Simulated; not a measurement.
# NbW: a trial structure relaxed

Where does NbW go from the start given, FeS type (P4/nmm, No. 129)?

Program: an electronic-structure code. Level of theory: DFT PBE, scalar-relativistic, plane waves, PAW. These are calculated values, not measurements.

## Step 1: The starting structure

Symmetry: P4/nmm, No. 129, tetragonal system. Conventional cell: a = 3.707 Å, b = 3.707 Å, c = 5.079 Å, α = 90.00°, β = 90.00°, γ = 90.00°. Nb (site symmetry -4m2) is surrounded by 4 W at 2.28 Å. W (site symmetry 4mm) is surrounded by 4 Nb at 2.28 Å.

As a file:

```
CELL_PARAMETERS angstrom
3.70731 0.00000 0.00000
0.00000 3.70731 0.00000
0.00000 0.00000 5.07913
ATOMIC_POSITIONS crystal
Nb 0.00000 0.00000 0.00000
Nb 0.50000 0.50000 0.00000
W 0.00000 0.50000 0.26020
W 0.50000 0.00000 0.73980
```

## Step 2: Probe: one point at the start

File input.yaml:

```yaml
crystal:
  lattice:
    - [3.7073147931, 0.0, 0.0]
    - [0.0, 3.7073147931, 0.0]
    - [0.0, 0.0, 5.079127233]
  atoms:
    - { symbol: Nb, position: [0.0, 0.0, 0.0] }
    - { symbol: Nb, position: [0.5, 0.5, 0.0] }
    - { symbol: W, position: [0.0, 0.5, 0.2602] }
    - { symbol: W, position: [0.5, 0.0, 0.7398] }
basis:
  ecutwfc: 420
kpoints:
  mp_grid: { grid: [6, 6, 4] }
hamiltonian:
  xc: pbe
scf:
  occupations: { method: gaussian, width: 0.1 }
  lower_state_search: "off"
output:
  forces: true
  stress: true
  eigenvalues: true
```

Command:

```bash
$ dft run input.yaml --threads 1 --pin off --max-ram 2560MiB --backend cpu --events-out ev --progress --plain --runs-dir out
```

What it wrote, cut to the lines that bear on the results:

```text
Warning: RAYON_NUM_THREADS=1 ignored (pool sized by the plan → 1); use --threads N
[...]
Pseudopotentials: kind: paw
Pseudopotential: Nb, paw, valence charge 13, recommended cutoff 420 eV (normal), Nb.paw
Pseudopotential: W, paw, valence charge 14, recommended cutoff 420 eV (normal), W.paw
Functional definition: PBE
[...]
Crystal: 4 atoms, lattice volume = 69.808 Å³
Basis set: ecut = 420 eV, 1369 PW (Γ), exchange–correlation on 50×50×72 points (8 copies of the dense FFT grid, shifted against one another)
Bands: 33, of which v1, the nominal top of the filled ones, is band 27 counted from 1 (26 counted from 0)
Symmetry: 16 space group operations
Space group: P4/nmm (ITA 129), of the structure as read, at distance tolerance 4.1e-5 Å
k-points: 30 of 144
[...]
SCF iter   1: F=—  HF=-29860.563861 eV  |F-HF|=—  |Δ(HF+E_count)|=         —  Δρ=1.63e-2  dr2=6.10e-1  ethr=1.77e-3  ⟨swp⟩=5.8  Hψ=4165  notcnv=0
[...]
SCF iter   7: F=-29860.458138 eV  HF=-29860.458138 eV  |F-HF|=4.26e-9  |Δ(HF+E_count)|=   1.01e-7  Δρ=5.53e-6  dr2=2.42e-8  ethr=1.85e-10  ⟨swp⟩=10.6  Hψ=4601  notcnv=0
[...]
SCF converged after 7 iterations
Free energy (F): -29860.458138 eV
[...]
E sigma→0 (E₀):  -29860.450424 eV
Entropy (-TS):   -0.015428 eV (-3.857 meV/atom)
Fermi energy:    18.958283 eV
[...]
--- Forces (eV/Å), atoms counted from 1 ---
  atom   1  Nb     0.00000000     0.00000000     0.00000000
  atom   2  Nb     0.00000000     0.00000000     0.00000000
  atom   3  W      0.00000000     0.00000000    12.87363542
  atom   4  W      0.00000000     0.00000000   -12.87363542
[...]
--- Stress (GPa, compression-positive) ---
       90.392017       0.000000       0.000000
        0.000000      90.392017       0.000000
        0.000000       0.000000      63.442799
  P = ⅓ Tr σ = 81.4089 GPa (814.089 kbar)
--- Band table (eV; the first three rows and the last of 30) ---
[...]
```

Run time: 3.6 s. Hardware: 1 thread of Arm Neoverse V2, shared host; peak memory 0.34 GiB.

From the probe: pressure 81.4 GPa, largest force 12.87 eV/Å, gap on this mesh none (metal). With stress or forces this large, a rough relaxation on a coarse mesh goes ahead of the careful one.

## Step 3: Rough relaxation on the coarse mesh

Edit input.yaml of step 2 so:

```diff
@@ -23 +23,6 @@
   eigenvalues: true
+relax:
+  adjacent_minimum: "off"
+  f_tol: 0.04
+  max_steps: 70
+  cell: { stress_tol: 0.4 }
```

Command:

```bash
$ dft run input.yaml --threads 1 --pin off --max-ram 2560MiB --backend cpu --events-out ev --progress --plain --runs-dir out
```

What it wrote:

```text
Warning: RAYON_NUM_THREADS=1 ignored (pool sized by the plan → 1); use --threads N
Engine: dft, aarch64-unknown-linux-gnu
[... 4 set-up lines as earlier in the session ...]
  parameter kappa = 0.804
  parameter beta = 0.06672455060314922
  exchange = pbe_x(kappa = kappa, mu = beta*pi^2/3)
  correlation = pbe_c(beta = beta)
Crystal: 4 atoms, lattice volume = 69.808 Å³
Basis set: ecut = 420 eV, 1369 PW (Γ), exchange–correlation on 50×50×72 points (8 copies of the dense FFT grid, shifted against one another)
Bands: 33, of which v1, the nominal top of the filled ones, is band 27 counted from 1 (26 counted from 0)
[... 2 set-up lines as earlier in the session ...]
k-points: 30 of 144
Non-local potential: Nb, projectors of the file, l = 0: 3, l = 1: 2, l = 2: 2, l = 3: 1
Non-local potential: W, projectors of the file, l = 0: 3, l = 1: 2, l = 2: 2, l = 3: 1
PAW form: soft (Blöchl's): semilocal exchange-correlation on the pseudo side does not see the compensation charge
PAW one-centre angular grid: Nb, 590 points (default); XC on 64 Gauss nodes
PAW one-centre angular grid: W, 590 points (default); XC on 64 Gauss nodes
Initial density: superposition of atomic densities (neutral atoms: chi_scale 0, normalization atom), corrected by the library's trained network
Initial wavefunctions: pseudopotential atomic-orbital guess
Functional: x = pbe(κ = 0.804, μ = 0.2195149727645171), c = pbe(β = 0.06672455060314922)
SCF iter   1: F=—  HF=-29860.563861 eV  |F-HF|=—  |Δ(HF+E_count)|=         —  Δρ=1.63e-2  dr2=6.10e-1  ethr=1.77e-3  ⟨swp⟩=5.8  Hψ=4165  notcnv=0
preconditioner: auto → Kerker (q_TF=auto, 2.614 Å⁻¹)  [metal: Δε(μ)=0.025 eV  Ē_g=4.997 eV  σ=0.100 eV  W_gap=0.14  n_scr=20 (ndim 8)  ℏωp=20.8 eV  f_vac=0.000  D(μ)=2.83/eV (n_scr^D=28)]
SCF iter   2: F=—  HF=-29860.498046 eV  |F-HF|=—  |Δ(HF+E_count)|=   6.58e-2  Δρ=9.25e-3  dr2=2.07e-1  ethr=1.13e-3  ⟨swp⟩=1.0  Hψ=1230  notcnv=0
SCF iter   3: F=—  HF=-29860.458924 eV  |F-HF|=—  |Δ(HF+E_count)|=   3.91e-2  Δρ=1.91e-3  dr2=5.30e-3  ethr=3.83e-4  ⟨swp⟩=2.0  Hψ=1414  notcnv=0  defer=1
SCF iter   4: F=—  HF=-29860.458094 eV  |F-HF|=—  |Δ(HF+E_count)|=   8.30e-4  Δρ=5.63e-4  dr2=2.43e-4  ethr=9.81e-6  ⟨swp⟩=2.0  Hψ=1303  notcnv=0  defer=3
SCF iter   5: F=—  HF=-29860.458130 eV  |F-HF|=—  |Δ(HF+E_count)|=   3.66e-5  Δρ=1.10e-4  dr2=8.99e-6  ethr=4.50e-7  ⟨swp⟩=2.0  Hψ=1236  notcnv=0  defer=3
SCF iter   6: F=—  HF=-29860.458138 eV  |F-HF|=—  |Δ(HF+E_count)|=   7.31e-6  Δρ=2.22e-5  dr2=3.15e-7  ethr=1.67e-8  ⟨swp⟩=2.0  Hψ=1313  notcnv=0  defer=13
SCF iter   7: F=-29860.458138 eV  HF=-29860.458138 eV  |F-HF|=4.26e-9  |Δ(HF+E_count)|=   1.02e-7  Δρ=5.54e-6  dr2=2.42e-8  ethr=1.85e-10  ⟨swp⟩=10.6  Hψ=4610  notcnv=0
SCF 1 converged in 7 iterations: F = -29860.458138 eV  dr2 = 2.42e-8
relax step   1: F+E_penalty+E_count = -29860.45813788 eV  Δ(F+E_penalty+E_count) = +0.000e0 eV  max|allowed force component| = 1.287e1 eV/Å  Δτ_max = 0.0000 Å  P = +81.409 GPa  Ω = 69.808 Å³  (7 SCF iters, dr2 threshold 1.00e-7 eV, accepted)
Crystal: 4 atoms, lattice volume = 76.956 Å³
Basis set: ecut = 420 eV, 1529 PW (Γ), exchange–correlation on 50×50×72 points (8 copies of the dense FFT grid, shifted against one another)
Initial density: handed on by an earlier stage of this run
Initial wavefunctions: those handed on with the density
SCF iter   1: F=—  HF=-29867.063492 eV  |F-HF|=—  |Δ(HF+E_count)|=         —  Δρ=4.02e-2  dr2=4.01e0  ethr=3.10e-3  ⟨swp⟩=7.0  Hψ=4039  notcnv=0
preconditioner: auto → Kerker (q_TF=auto, 2.572 Å⁻¹)  [metal: Δε(μ)=0.070 eV  Ē_g=4.107 eV  σ=0.100 eV  W_gap=0.37  n_scr=20 (ndim 8)  ℏωp=19.9 eV  f_vac=0.000  D(μ)=5.94/eV (n_scr^D=66)]
SCF iter   2: F=—  HF=-29866.674893 eV  |F-HF|=—  |Δ(HF+E_count)|=   3.89e-1  Δρ=2.03e-2  dr2=9.94e-1  ethr=3.10e-3  ⟨swp⟩=2.0  Hψ=1368  notcnv=0  defer=27
SCF iter   3: F=—  HF=-29866.528544 eV  |F-HF|=—  |Δ(HF+E_count)|=   1.46e-1  Δρ=3.37e-3  dr2=1.25e-2  ethr=1.84e-3  ⟨swp⟩=2.0  Hψ=1397  notcnv=0  defer=28
SCF iter   4: F=—  HF=-29866.526454 eV  |F-HF|=—  |Δ(HF+E_count)|=   2.09e-3  Δρ=7.51e-4  dr2=6.66e-4  ethr=2.32e-5  ⟨swp⟩=2.0  Hψ=1458  notcnv=0  defer=28
SCF iter   5: F=—  HF=-29866.526509 eV  |F-HF|=—  |Δ(HF+E_count)|=   5.44e-5  Δρ=2.47e-4  dr2=9.44e-5  ethr=1.23e-6  ⟨swp⟩=2.0  Hψ=1272  notcnv=0  defer=28
SCF iter   6: F=—  HF=-29866.526504 eV  |F-HF|=—  |Δ(HF+E_count)|=   4.33e-6  Δρ=4.13e-5  dr2=1.24e-6  ethr=1.75e-7  ⟨swp⟩=2.0  Hψ=1238  notcnv=0  defer=28
SCF iter   7: F=-29866.526505 eV  HF=-29866.526505 eV  |F-HF|=3.24e-9  |Δ(HF+E_count)|=   5.95e-7  Δρ=1.08e-5  dr2=1.21e-7  ethr=7.41e-10  ⟨swp⟩=9.7  Hψ=4268  notcnv=0
the search or the solves at the SCF's close seem to have found levels that the self-consistency loop had missed (the run counts 1). By its estimate they hold under 1e-12 electrons; where the run keeps them, the occupations were computed again with them
SCF 2 converged in 7 iterations: F = -29866.526505 eV  dr2 = 1.21e-7
relax step   2: F+E_penalty+E_count = -29866.52650480 eV  Δ(F+E_penalty+E_count) = -6.068e0 eV  max|allowed force component| = 6.180e0 eV/Å  Δτ_max = 0.1950 Å  P = +29.948 GPa  Ω = 76.956 Å³  energy of the carried Pulay correction = -2.258e-3 eV  (7 SCF iters, dr2 threshold 4.00e-7 eV, accepted)
Crystal: 4 atoms, lattice volume = 78.027 Å³
Basis set: ecut = 420 eV, 1561 PW (Γ), exchange–correlation on 50×50×72 points (8 copies of the dense FFT grid, shifted against one another)
iter 1 solved again at ethr=2.74e-3 eV; its pass at ethr=3.10e-3 eV (dr2=1.48e0 eV) is discarded
SCF iter   1: F=—  HF=-29868.965435 eV  |F-HF|=—  |Δ(HF+E_count)|=         —  Δρ=3.08e-2  dr2=1.49e0  ethr=2.74e-3  ⟨swp⟩=1.0  Hψ=5586  notcnv=0
preconditioner: auto → Kerker (q_TF=auto, 2.566 Å⁻¹)  [metal: Δε(μ)=0.021 eV  Ē_g=3.819 eV  σ=0.100 eV  W_gap=0.12  n_scr=20 (ndim 8)  ℏωp=19.7 eV  f_vac=0.000  D(μ)=7.59/eV (n_scr^D=98)]
SCF iter   2: F=—  HF=-29868.827293 eV  |F-HF|=—  |Δ(HF+E_count)|=   1.38e-1  Δρ=1.62e-2  dr2=3.84e-1  ethr=2.74e-3  ⟨swp⟩=1.0  Hψ=990  notcnv=0
SCF iter   3: F=—  HF=-29868.775506 eV  |F-HF|=—  |Δ(HF+E_count)|=   5.18e-2  Δρ=2.16e-3  dr2=4.25e-3  ethr=7.11e-4  ⟨swp⟩=2.0  Hψ=1382  notcnv=0
SCF iter   4: F=—  HF=-29868.774910 eV  |F-HF|=—  |Δ(HF+E_count)|=   5.96e-4  Δρ=3.66e-4  dr2=1.20e-4  ethr=7.87e-6  ⟨swp⟩=2.1  Hψ=1443  notcnv=0  defer=2
SCF iter   5: F=—  HF=-29868.774914 eV  |F-HF|=—  |Δ(HF+E_count)|=   4.42e-6  Δρ=8.96e-5  dr2=6.14e-6  ethr=2.23e-7  ⟨swp⟩=2.0  Hψ=1277  notcnv=0  defer=2
SCF iter   6: F=-29868.774915 eV  HF=-29868.774915 eV  |F-HF|=3.86e-8  |Δ(HF+E_count)|=   1.10e-6  Δρ=1.61e-5  dr2=1.72e-7  ethr=7.41e-10  ⟨swp⟩=7.7  Hψ=4431  notcnv=0
SCF 3 converged in 6 iterations: F = -29868.774915 eV  dr2 = 1.72e-7
relax step   3: F+E_penalty+E_count = -29868.77491509 eV  Δ(F+E_penalty+E_count) = -2.248e0 eV  max|allowed force component| = 3.912e0 eV/Å  Δτ_max = 0.1963 Å  P = +10.354 GPa  Ω = 78.027 Å³  energy of the carried Pulay correction = -2.577e-3 eV  (6 SCF iters, dr2 threshold 4.00e-7 eV, accepted)
[... from here on, the SCF cycles and remarks between the steps are left out ...]
relax step   4: F+E_penalty+E_count = -29870.11704585 eV  Δ(F+E_penalty+E_count) = -1.342e0 eV  max|allowed force component| = 2.748e0 eV/Å  Δτ_max = 0.1945 Å  P = +1.004 GPa  Ω = 76.566 Å³  energy of the carried Pulay correction = -2.140e-3 eV  (6 SCF iters, dr2 threshold 4.00e-7 eV, accepted)
relax step   5: F+E_penalty+E_count = -29871.18649057 eV  Δ(F+E_penalty+E_count) = -1.069e0 eV  max|allowed force component| = 2.756e0 eV/Å  Δτ_max = 0.1946 Å  P = -0.376 GPa  Ω = 73.303 Å³  energy of the carried Pulay correction = -1.132e-3 eV  (6 SCF iters, dr2 threshold 4.00e-7 eV, accepted)
relax step   6: F+E_penalty+E_count = -29872.40615188 eV  Δ(F+E_penalty+E_count) = -1.220e0 eV  max|allowed force component| = 3.092e0 eV/Å  Δτ_max = 0.1991 Å  P = -1.397 GPa  Ω = 71.130 Å³  energy of the carried Pulay correction = -4.347e-4 eV  (6 SCF iters, dr2 threshold 4.00e-7 eV, accepted)
relax step   7: F+E_penalty+E_count = -29873.12045427 eV  Δ(F+E_penalty+E_count) = -7.143e-1 eV  max|allowed force component| = 6.801e-1 eV/Å  Δτ_max = 0.1949 Å  P = +2.090 GPa  Ω = 69.047 Å³  energy of the carried Pulay correction = +2.543e-4 eV  (6 SCF iters, dr2 threshold 4.00e-7 eV, accepted)
relax step   8: F+E_penalty+E_count = -29873.22907496 eV  Δ(F+E_penalty+E_count) = -1.086e-1 eV  max|allowed force component| = 2.637e-1 eV/Å  Δτ_max = 0.0273 Å  P = +2.072 GPa  Ω = 69.062 Å³  energy of the carried Pulay correction = +2.492e-4 eV  (6 SCF iters, dr2 threshold 4.00e-7 eV, accepted)
relax step   9: F+E_penalty+E_count = -29873.23747450 eV  Δ(F+E_penalty+E_count) = -8.400e-3 eV  max|allowed force component| = 1.987e-2 eV/Å  Δτ_max = 0.0175 Å  P = -0.476 GPa  Ω = 69.819 Å³  energy of the carried Pulay correction = -3.513e-6 eV  (6 SCF iters, dr2 threshold 4.00e-7 eV, accepted)
relax step  10: F+E_penalty+E_count = -29873.23781866 eV  Δ(F+E_penalty+E_count) = -3.442e-4 eV  max|allowed force component| = 5.487e-4 eV/Å  Δτ_max = 0.0012 Å  P = +0.010 GPa  Ω = 69.671 Å³  energy of the carried Pulay correction = +4.574e-5 eV  (6 SCF iters, dr2 threshold 4.00e-7 eV, accepted)
Basis set: ecut = 420 eV, 1351 PW (Γ), exchange–correlation on 54×54×64 points (8 copies of the dense FFT grid, shifted against one another)
Initial wavefunctions: pseudopotential atomic-orbital guess (no wavefunctions were taken with the density)
iter 1 solved again at ethr=4.75e-9 eV; its pass at ethr=3.10e-3 eV (dr2=2.57e-6 eV) is discarded
SCF iter   1: F=—  HF=-29873.237898 eV  |F-HF|=—  |Δ(HF+E_count)|=         —  Δρ=1.92e-4  dr2=1.86e-6  ethr=4.75e-9  ⟨swp⟩=3.9  Hψ=6769  notcnv=0
preconditioner: auto → Kerker (q_TF=auto, 2.615 Å⁻¹)  [metal: Δε(μ)=0.029 eV  Ē_g=4.220 eV  σ=0.100 eV  W_gap=0.16  n_scr=18 (ndim 8)  ℏωp=20.9 eV  f_vac=0.000  D(μ)=3.24/eV (n_scr^D=28)]
SCF iter   2: F=—  HF=-29873.237934 eV  |F-HF|=—  |Δ(HF+E_count)|=   3.58e-5  Δρ=9.92e-5  dr2=4.93e-7  ethr=3.44e-9  ⟨swp⟩=1.0  Hψ=990  notcnv=0
iter 3 did not close the SCF: its close was put off for the readings that it lacked (scf_convergence_deferred on its scf_iter line)
SCF iter   3: F=-29873.237940 eV  HF=-29873.237940 eV  |F-HF|=1.63e-9  |Δ(HF+E_count)|=   6.15e-6  Δρ=3.59e-6  dr2=1.89e-9  ethr=9.14e-10  ⟨swp⟩=3.0  Hψ=1859  notcnv=0
iter 4 did not close the SCF: its close was put off for the readings that it lacked (scf_convergence_deferred on its scf_iter line)
SCF iter   4: F=-29873.237940 eV  HF=-29873.237940 eV  |F-HF|=5.82e-11  |Δ(HF+E_count)|=   2.30e-9  Δρ=3.83e-7  dr2=3.44e-11  ethr=3.51e-12  ⟨swp⟩=2.1  Hψ=1371  notcnv=0
iter 5 did not close the SCF: its close was put off for the readings that it lacked (scf_convergence_deferred on its scf_iter line)
SCF iter   5: F=-29873.237940 eV  HF=-29873.237940 eV  |F-HF|=1.09e-11  |Δ(HF+E_count)|=  6.18e-11  Δρ=5.89e-8  dr2=1.71e-12  ethr=1.00e-12  ⟨swp⟩=1.0  Hψ=990  notcnv=0
iter 6 did not close the SCF: its close was put off for the readings that it lacked (scf_convergence_deferred on its scf_iter line)
SCF iter   6: F=-29873.237940 eV  HF=-29873.237940 eV  |F-HF|=7.28e-12  |Δ(HF+E_count)|=  3.64e-12  Δρ=7.82e-9  dr2=5.25e-14  ethr=1.00e-12  ⟨swp⟩=1.0  Hψ=990  notcnv=0
SCF iter   7: F=-29873.237940 eV  HF=-29873.237940 eV  |F-HF|=1.09e-11  |Δ(HF+E_count)|=  3.64e-12  Δρ=1.93e-9  dr2=3.23e-15  ethr=1.00e-12  ⟨swp⟩=1.0  Hψ=2100  notcnv=0
SCF 11 converged in 7 iterations: F = -29873.237940 eV  dr2 = 3.23e-15
relax step  11: F+E_penalty+E_count = -29873.23794022 eV  Δ(F+E_penalty+E_count) = -1.216e-4 eV  max|allowed force component| = 5.552e-4 eV/Å  Δτ_max = 0.0000 Å  P = -0.000 GPa  Ω = 69.671 Å³  stress off target by 1.38e-2 GPa  SCF on the basis re-selected at this cell (its energy is not comparable with the rows above)  (7 SCF iters)
basis re-selected at this cell: Δ(F+E_penalty+E_count) = -1.216e-4 eV, ΔP = -0.010 GPa vs the last step (what re-selecting the basis moved, of the pressure what is left beyond the Pulay correction that the steps carried, after the strain that the cell walked since its last selection, with what the two solves' SCF thresholds leave and, on support functions, any second-order correction that the steps lacked; it is no measure of the basis error at this ecutwfc). The dense FFT grid was sized anew with the basis: this SCF ran on 27×27×32 points, the steps before it on 25×25×36, so part of this shift can come from that change (see relax.cell in the input reference). This SCF's stress stands 1.38e-2 GPa from its target on what of the cell is left free (relax.cell.stress_tol is 4.00e-1 GPa) and its largest allowed force component is 5.55e-4 eV/Å (relax.f_tol is 4.00e-2 eV/Å): within both
SCF converged after 7 iterations
Free energy (F): -29873.237940 eV
Harris-Foulkes:  -29873.237940 eV  (|F-HF|=1.09e-11)
Internal energy: -29873.221731 eV  (E = F + TS)
E sigma→0 (E₀):  -29873.229835 eV
Entropy (-TS):   -0.016209 eV (-4.052 meV/atom)
Fermi energy:    19.300571 eV
--- Per-component energies (eV) ---
  E_band       = -342.938014
  E_kinetic    = 1687.226208
  E_local      = -2710.010320  (includes V_loc(G=0)·N_el)
  E_nonlocal   = 241.448458
  E_hartree    = 902.777972
  E_xc         = -883.944995
  E_vxc        = -902.202095  (∫ρ·V_xc dr)
  E_paw        = -23271.651629  (= ΣΔE_a)
  E_vpaw       = -464.956106  (= ΣTr[D̂ρ^β])
  E_aug_tail   = -0.000104  (compensation charges beyond the density's cutoff)
  E_ewald      = -5839.067321
  E_smearing   = -0.016209  (= −TS)
  E_closure    = -0.000000  (closes the sum)
  Σ components = -29873.237940   (vs F -29873.237940, Δ=0.00e0)
--- Forces (eV/Å), atoms counted from 1 ---
  atom   1  Nb     0.00000000     0.00000000    -0.00000000
  atom   2  Nb     0.00000000     0.00000000     0.00000000
  atom   3  W      0.00000000     0.00000000    -0.00055525
  atom   4  W      0.00000000     0.00000000     0.00055525
  max |Σ_I F_I| component: 0.00e0 eV/Å
--- Stress (GPa, compression-positive) ---
        0.006195       0.000000       0.000000
        0.000000       0.006195       0.000000
        0.000000       0.000000      -0.013786
  P = ⅓ Tr σ = -0.0005 GPa (-0.005 kbar)
--- Band table (eV; the first three rows and the last of 30) ---
  k-point 0: bands = ["-54.3696", "-54.2303", "-35.2389", "-34.8492", "-18.9745", "-18.9745", "-18.6651", "-18.4214", "-18.1033", "-18.1033", "-11.7941", "-11.7941", "-11.2935", "-10.9568", "-10.5267", "-10.5267", "11.6074", "14.4115", "14.6497", "14.7192", "15.5189", "15.6261", "15.6261", "17.4724", "19.5396", "20.3135", "20.4311", "20.4311", "22.8832", "22.8832", "23.0206", "23.6445", "23.8195"]
  k-point 1: bands = ["-54.3695", "-54.2303", "-35.2393", "-34.8491", "-18.9735", "-18.9735", "-18.6551", "-18.4222", "-18.1030", "-18.1030", "-11.7980", "-11.7980", "-11.3190", "-10.9596", "-10.5279", "-10.5279", "12.1425", "14.7057", "14.8493", "15.0275", "15.7075", "16.1915", "16.1915", "17.1859", "18.8879", "19.1099", "20.3558", "20.3558", "20.8501", "20.8501", "21.4180", "22.2883", "23.7284"]
  k-point 2: bands = ["-54.3695", "-54.2303", "-35.2398", "-34.8491", "-18.9725", "-18.9725", "-18.6451", "-18.4230", "-18.1027", "-18.1027", "-11.8018", "-11.8018", "-11.3446", "-10.9623", "-10.5290", "-10.5290", "12.9282", "14.8131", "15.0557", "15.5255", "16.0071", "16.7920", "17.6200", "17.6200", "17.9244", "18.0639", "18.0639", "18.3716", "20.1035", "21.2000", "21.7644", "21.7644", "22.4127"]
  k-point 29: bands = ["-54.2992", "-54.2992", "-35.0405", "-35.0405", "-19.1095", "-19.1095", "-18.5407", "-18.5407", "-18.0133", "-18.0133", "-12.0030", "-12.0030", "-11.1229", "-11.1229", "-10.3878", "-10.3878", "14.3048", "14.3048", "14.9600", "14.9600", "17.3507", "17.3507", "18.0988", "18.0988", "20.2251", "20.2251", "20.2280", "20.2280", "20.5913", "20.5913", "20.9110", "20.9110", "23.5414"]
--- Relaxed structure (10 steps of the walk, 10 accepted, 1 SCFs on fresh bases) ---
  F+E_penalty+E_count = -29873.23794022 eV   max|allowed force component| = 5.552e-4 eV/Å   (the final SCF, on the basis selected at the relaxed cell)
  cell:  # Å, volume = 69.6708 Å³
    - [3.8209247991941857, -2.080871150007995e-33, 0.0]
    - [-2.6010889375099938e-33, 3.8209247991941857, 0.0]
    - [0.0, 0.0, 4.772149587917954]
  atoms:
    - { symbol: Nb, position: [-1.0095646638866923e-35, -4.362942768555554e-36, -7.583704270584615e-35] }
    - { symbol: Nb, position: [0.5, 0.5, -3.7918521352923073e-35] }
    - { symbol: W, position: [4.515138446528423e-36, 0.5, 0.5000068347566038] }
    - { symbol: W, position: [0.5, -1.116101638467702e-36, 0.4999931652433962] }
```

Run time: 43 s. Hardware: 1 thread of Arm Neoverse V2, shared host; peak memory 0.36 GiB.

Step by step:

| step | E - E(step 1) (eV/cell) | largest force component (eV/Å) | pressure (GPa) | volume (Å³) |
| --- | --- | --- | --- | --- |
| 1 | 0.0000 | 12.8736 | 81.41 | 69.81 |
| 2 | -6.0684 | 6.1804 | 29.95 | 76.96 |
| 3 | -8.3168 | 3.9119 | 10.35 | 78.03 |
| 4 | -9.6589 | 2.7477 | 1.00 | 76.57 |
| 5 | -10.7284 | 2.7557 | -0.38 | 73.30 |
| 6 | -11.9480 | 3.0922 | -1.40 | 71.13 |
| 7 | -12.6623 | 0.6801 | 2.09 | 69.05 |
| 8 | -12.7709 | 0.2637 | 2.07 | 69.06 |
| 9 | -12.7793 | 0.0199 | -0.48 | 69.82 |
| 10 | -12.7797 | 0.0005 | 0.01 | 69.67 |
| 11 | -12.7798 | 0.0006 | 0.00 | 69.67 |

Step 1 is the start. Step 11 repeats the geometry before it on a plane-wave basis chosen anew for that cell, so its energy need not be comparable with the rows above.

|  | before | after | change |
| --- | --- | --- | --- |
| a (Å) | 3.707 | 3.821 | +3.1 % |
| b (Å) | 3.707 | 3.821 | +3.1 % |
| c (Å) | 5.079 | 4.772 | -6.0 % |
| volume (Å³/atom) | 17.45 | 17.42 | -0.2 % |
| shortest distance (Å) | 2.277 | 2.702 | +18.7 % |
| space group (0.01 Å) | P4/nmm | P4/mmm | changed |

(Part 1 of 2 ends here.)
